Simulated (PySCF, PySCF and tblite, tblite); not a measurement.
# C7H8N2: a path driven as pyramidal inversion, and NMR exchange, part 2 of 2

PySCF and tblite. Atoms count from 0. Earlier steps stand in the parts before.

### Step 7. Shieldings, saddle of leg 1: PBE0/pcSseg-1

What the job is given:

```
{"job": {"kind": "nmr", "xc": "PBE0", "basis": "pcSseg-1", "pop": false}, "charge": 0, "multiplicity": 1}
C      2.583521     1.857745     0.084435
C      1.862062     0.920523     0.261507
C      0.988003    -0.228387     0.447370
C      1.738378    -1.435641     0.164234
N      2.326751    -2.385960    -0.071617
C     -0.233837    -0.146255    -0.475963
C     -1.256256     0.946260    -0.104136
N     -2.213118    -0.096756     0.121819
C     -1.338158    -1.186134    -0.198987
H      3.211177     2.685920    -0.057785
H      0.655942    -0.266629     1.493974
H      0.091241    -0.111106    -1.516239
H     -0.990320     1.541221     0.782161
H     -1.504715     1.638424    -0.920324
H     -3.161085    -0.074228     0.430880
H     -1.636113    -1.782649    -1.071967
H     -1.123472    -1.876346     0.630639
```

Standard output:

```text
coarse grid: 14688 points
cycle   1  E = -380.2878234530  dE =  1.503e+00  |g| = 5.664e-01  |ddm| = 4.024e+00
cycle   2  E = -380.1135235192  dE =  1.743e-01  |g| = 1.070e+00  |ddm| = 1.479e+00
cycle   3  E = -380.3556668421  dE = -2.421e-01  |g| = 2.024e-01  |ddm| = 9.787e-01
cycle   4  E = -380.3644256770  dE = -8.759e-03  |g| = 6.337e-02  |ddm| = 1.909e-01
cycle   5  E = -380.3651710225  dE = -7.453e-04  |g| = 2.626e-02  |ddm| = 6.197e-02
cycle   6  E = -380.3653141613  dE = -1.431e-04  |g| = 9.161e-03  |ddm| = 2.420e-02
cycle   7  E = -380.3653338853  dE = -1.972e-05  |g| = 1.765e-03  |ddm| = 8.696e-03
cycle   8  E = -380.3653345315  dE = -6.462e-07  |g| = 3.675e-04  |ddm| = 1.869e-03
final grid: 143416 points
cycle   9  E = -380.4187130280  dE = -4.458e-05  |g| = 7.478e-03  |ddm| = 7.152e-02
cycle  10  E = -380.4187078361  dE =  5.192e-06  |g| = 8.939e-03  |ddm| = 1.564e-02
cycle  11  E = -380.4187268810  dE = -1.904e-05  |g| = 1.589e-03  |ddm| = 8.285e-03
cycle  12  E = -380.4187273733  dE = -4.922e-07  |g| = 6.530e-04  |ddm| = 1.472e-03
cycle  13  E = -380.4187274681  dE = -9.483e-08  |g| = 1.607e-04  |ddm| = 5.564e-04
cycle  14  E = -380.4187274726  dE = -4.510e-09  |g| = 7.782e-05  |ddm| = 1.967e-04
cycle  15  E = -380.4187274738  dE = -1.231e-09  |g| = 2.083e-05  |ddm| = 6.669e-05
cycle  16  E = -380.4187274739  dE = -9.402e-11  |g| = 5.285e-06  |ddm| = 1.853e-05
converged SCF energy = -380.4187274739

GIAO shielding tensors (ppm)
atom      isotropic    diamagn.    paramagn.     s11        s22        s33       span
  0 C      107.668     256.569    -148.901     33.887     37.208    251.910    218.023
  1 C      105.015     259.605    -154.590      5.364     13.393    296.288    290.924
  2 C      159.180     239.717     -80.537    149.224    157.733    170.583     21.359
  3 C       65.483     259.253    -193.770    -51.390    -46.289    294.128    345.519
  4 N      -32.762     338.770    -371.532   -197.383   -194.489    293.587    490.970
  5 C      147.137     246.187     -99.049    135.179    150.475    155.758     20.579
  6 C      129.728     243.079    -113.351    114.705    116.401    158.077     43.372
  7 N      266.118     324.065     -57.946    183.893    301.991    312.471    128.577
  8 C      129.964     243.864    -113.900    115.231    116.646    158.015     42.784
  9 H       30.067      33.434      -3.367     24.818     24.938     40.444     15.626
 10 H       28.266      26.334       1.931     25.689     26.425     32.682      6.993
 11 H       28.676      30.287      -1.611     24.562     29.376     32.091      7.529
 12 H       27.704      29.084      -1.380     24.364     27.014     31.734      7.371
 13 H       27.242      28.749      -1.507     23.380     26.285     32.061      8.682
 14 H       32.155      32.382      -0.227     23.324     29.147     43.995     20.671
 15 H       27.236      28.644      -1.408     23.477     26.100     32.131      8.655
 16 H       27.718      28.931      -1.212     24.533     26.820     31.802      7.269
```

Wall time 62 s (1 thread of Intel Xeon at 2.70GHz, shared host); peak memory 0.86 GiB.

Key values: HOMO -6.12 eV, LUMO 0.20 eV; dipole 3.99 D.

### Step 8. Shieldings, end: PBE0/pcSseg-1

What the job is given:

```
{"job": {"kind": "nmr", "xc": "PBE0", "basis": "pcSseg-1", "pop": false}, "charge": 0, "multiplicity": 1}
C      2.578659     1.863227     0.056579
C      1.866563     0.920325     0.240862
C      1.001313    -0.233248     0.440799
C      1.748954    -1.437559     0.136957
N      2.332239    -2.387193    -0.113225
C     -0.237052    -0.152455    -0.459753
C     -1.269295     0.934143    -0.119444
N     -2.331239    -0.069197    -0.222659
C     -1.361410    -1.166607    -0.196020
H      3.199274     2.695169    -0.094458
H      0.696510    -0.277062     1.496326
H      0.066980    -0.125721    -1.506583
H     -1.126767     1.365448     0.879054
H     -1.379968     1.744865    -0.841819
H     -3.032597    -0.065485     0.508175
H     -1.540444    -1.911007    -0.973895
H     -1.261674    -1.679218     0.768989
```

Standard output:

```text
coarse grid: 14688 points
cycle   1  E = -380.2928927439  dE =  1.445e+00  |g| = 5.703e-01  |ddm| = 4.006e+00
cycle   2  E = -380.1155768879  dE =  1.773e-01  |g| = 1.077e+00  |ddm| = 1.566e+00
cycle   3  E = -380.3621208837  dE = -2.465e-01  |g| = 2.040e-01  |ddm| = 1.011e+00
cycle   4  E = -380.3710350687  dE = -8.914e-03  |g| = 6.442e-02  |ddm| = 1.969e-01
cycle   5  E = -380.3718166318  dE = -7.816e-04  |g| = 2.638e-02  |ddm| = 6.016e-02
cycle   6  E = -380.3719588203  dE = -1.422e-04  |g| = 9.523e-03  |ddm| = 2.455e-02
cycle   7  E = -380.3719798593  dE = -2.104e-05  |g| = 2.046e-03  |ddm| = 8.734e-03
cycle   8  E = -380.3719807453  dE = -8.860e-07  |g| = 3.893e-04  |ddm| = 2.293e-03
final grid: 143416 points
cycle   9  E = -380.4257238494  dE = -4.421e-05  |g| = 7.700e-03  |ddm| = 6.355e-02
cycle  10  E = -380.4257187695  dE =  5.080e-06  |g| = 9.065e-03  |ddm| = 1.582e-02
cycle  11  E = -380.4257385996  dE = -1.983e-05  |g| = 1.635e-03  |ddm| = 8.460e-03
cycle  12  E = -380.4257391246  dE = -5.251e-07  |g| = 6.672e-04  |ddm| = 1.496e-03
cycle  13  E = -380.4257392244  dE = -9.974e-08  |g| = 1.498e-04  |ddm| = 5.615e-04
cycle  14  E = -380.4257392281  dE = -3.744e-09  |g| = 8.048e-05  |ddm| = 1.780e-04
cycle  15  E = -380.4257392295  dE = -1.349e-09  |g| = 1.867e-05  |ddm| = 6.640e-05
cycle  16  E = -380.4257392296  dE = -7.401e-11  |g| = 4.618e-06  |ddm| = 1.676e-05
converged SCF energy = -380.4257392296

GIAO shielding tensors (ppm)
atom      isotropic    diamagn.    paramagn.     s11        s22        s33       span
  0 C      107.108     256.552    -149.444     33.635     36.972    250.717    217.082
  1 C      105.762     260.364    -154.602      6.543     14.117    296.626    290.084
  2 C      158.896     239.698     -80.802    151.224    153.878    171.585     20.362
  3 C       66.019     259.573    -193.554    -50.603    -45.768    294.428    345.031
  4 N      -33.553     338.848    -372.401   -197.936   -194.552    291.829    489.765
  5 C      147.505     246.415     -98.910    132.566    151.397    158.551     25.985
  6 C      131.336     245.305    -113.969    110.575    121.315    162.118     51.544
  7 N      243.545     321.558     -78.012    196.210    261.877    272.549     76.338
  8 C      131.558     246.293    -114.735    110.931    121.878    161.865     50.933
  9 H       30.040      33.486      -3.447     24.827     24.922     40.370     15.543
 10 H       28.458      26.773       1.685     26.011     26.737     32.625      6.614
 11 H       28.598      30.514      -1.916     25.039     29.154     31.602      6.562
 12 H       28.101      30.218      -2.116     24.849     28.400     31.055      6.206
 13 H       27.741      29.081      -1.340     23.801     26.608     32.814      9.013
 14 H       31.421      31.459      -0.038     24.454     28.324     41.484     17.031
 15 H       27.727      28.958      -1.232     23.913     26.365     32.902      8.989
 16 H       28.113      30.133      -2.020     24.985     28.212     31.143      6.157
```

Run time: 55 s. Hardware: 1 thread of Intel Xeon at 2.70GHz, shared host; peak memory 0.86 GiB.

Key values: HOMO -6.79 eV, LUMO 0.14 eV; dipole 3.84 D.

### Step 9. Barriers, rates and exchange

What the job is given:

```
{"job": {"smiles": "C#CC(C#N)C1CNC1", "charge": 0, "mult": 1, "motion": "inversion", "what": "nitrogen in a small ring", "atoms": [7], "drives": [{"terms": [["t", [14, 6, 8, 7], 0.3333333333333333], ["t", [6, 8, 14, 7], 0.3333333333333333], ["t", [8, 14, 6, 7], 0.3333333333333333]], "neg": true, "n": 8}], "study": "path", "level": {"kind": "nmr", "xc": "PBE0", "basis": "pcSseg-1"}, "fields": [100, 300, 400], "first": 5, "seed": 626, "kind": "path"}, "charge": 0, "multiplicity": 1}
C      2.580932     1.857444     0.121293
C      1.854109     0.921982     0.285879
C      0.973313    -0.224515     0.449634
C      1.729002    -1.434227     0.196263
N      2.320068    -2.387060    -0.022809
C     -0.223020    -0.146771    -0.509015
C     -1.247144     0.927340    -0.109921
N     -2.067221    -0.116416     0.510080
C     -1.326756    -1.168340    -0.191428
H      3.214077     2.683960    -0.005759
H      0.598867    -0.255765     1.481341
H      0.124502    -0.118465    -1.542522
H     -0.909445     1.686994     0.598951
H     -1.699070     1.423538    -0.976165
H     -3.064900    -0.072134     0.340619
H     -1.812484    -1.560615    -1.091966
H     -1.051829    -2.004922     0.455617
```

Standard output:

```text
stationary points (kcal/mol above the start)
  n  kind          group   xTB      DFT    lowest mode
  0  minimum      C1       0.00     0.00      55.6
  1  saddle       C1       6.04     5.46    -636.8
  2  minimum      C1       0.93     1.09      45.6

GFN2-xTB energies: T/K, barrier G, reaction G (kcal/mol), k forward, k back (1/s)
 150.00     4.88     0.80   2.43e+05   3.51e+06
 200.00     4.88     0.78   1.94e+07   1.37e+08
 250.00     4.88     0.76    2.8e+08   1.29e+09
 298.15     4.89     0.74   1.61e+09   5.64e+09
 350.00     4.91     0.72   6.29e+09   1.78e+10
 400.00     4.93     0.70   1.69e+10    4.1e+10
 500.00     4.99     0.67   6.85e+10   1.34e+11

PBE0/pcSseg-1 + D3(BJ) energies: T/K, barrier G, reaction G (kcal/mol), k forward, k back (1/s)
 150.00     4.30     0.96    1.7e+06   4.21e+07
 200.00     4.30     0.94   8.32e+07   8.85e+08
 250.00     4.30     0.92   8.99e+08   5.74e+09
 298.15     4.31     0.90   4.28e+09   1.97e+10
 350.00     4.33     0.88   1.45e+10   5.16e+10
 400.00     4.35     0.87    3.5e+10   1.04e+11
 500.00     4.41     0.83   1.23e+11   2.83e+11
```

Barriers by level (kcal/mol; entropies in cal/(mol K)). Zero-point and thermal terms come from xTB in every row. ΔG‡ leaves symmetry out; the rate counts one path; effective ΔG‡, where given, is the barrier that would give that rate by Eyring's equation alone:

| level | ΔE‡ | with zero-point | ΔH‡ | ΔS‡ | ΔG‡ (298 K) | ΔE of reaction | k at 298 K (1/s) | effective ΔG‡ |
| --- | --- | --- | --- | --- | --- | --- | --- | --- |
| GFN2-xTB | 6.04 | 4.88 | 4.81 | -0.3 | 4.89 | 0.93 | 1.6e+09 | 4.89 |
| PBE0/pcSseg-1 + D3(BJ) | 5.46 | 4.30 | 4.23 | -0.3 | 4.31 | 1.09 | 4.3e+09 | 4.31 |

Sites that the driver pairs across this motion, and where their lines would merge (no couplings; faster rotations or exchange between molecules can average them sooner):

| nucleus | sites: shielding (ppm) | proton frequency (MHz) | spread (Hz) | coalescence (K) | lines at 298 K |
| --- | --- | --- | --- | --- | --- |
| ¹³C | C6: 133.8; C6 (end): 131.3 | 400 | 245 | not given | – |
| ¹³C | C8: 133.8; C8 (end): 131.6 | 400 | 221 | not given | – |
| ¹H | H10: 27.92; H10 (end): 28.46 | 400 | 215 | not given | – |
| ¹H | H11: 29.09; H11 (end): 28.60 | 400 | 195 | not given | – |
| ¹³C | C2: 160.3; C2 (end): 158.9 | 400 | 142 | not given | – |
| ¹³C | C5: 146.1; C5 (end): 147.5 | 400 | 142 | not given | – |
| ¹³C | C1: 104.4; C1 (end): 105.8 | 400 | 136 | not given | – |
| ¹³C | C3: 65.0; C3 (end): 66.0 | 400 | 106 | not given | – |

A dash: the driver gave no coalescence for this row (it judged the minor form too scarce).

Rows that set an atom against itself at the end compare its shielding in the two forms.

### Step 10. Summary of results

This closing draws on all 2 parts.

| quantity | value |
| --- | --- |
| barrier (PBE0/pcSseg-1 + D3(BJ)) | ΔE‡ 5.5, ΔG‡(298 K) 4.3 kcal/mol |
| barrier (GFN2-xTB) | ΔE‡ 6.0 kcal/mol |
| rate at 298 K | 4.3e+09 s⁻¹ |
| end of the path | 1.1 kcal/mol from the start |

In words: The barrier is 5.5 kcal/mol at the DFT level (xTB: 6.0); with thermal terms and the count of paths the DFT value gives a rate of 4.3e+09 s⁻¹ at 298 K. An error of 1.4 kcal/mol changes that rate tenfold.
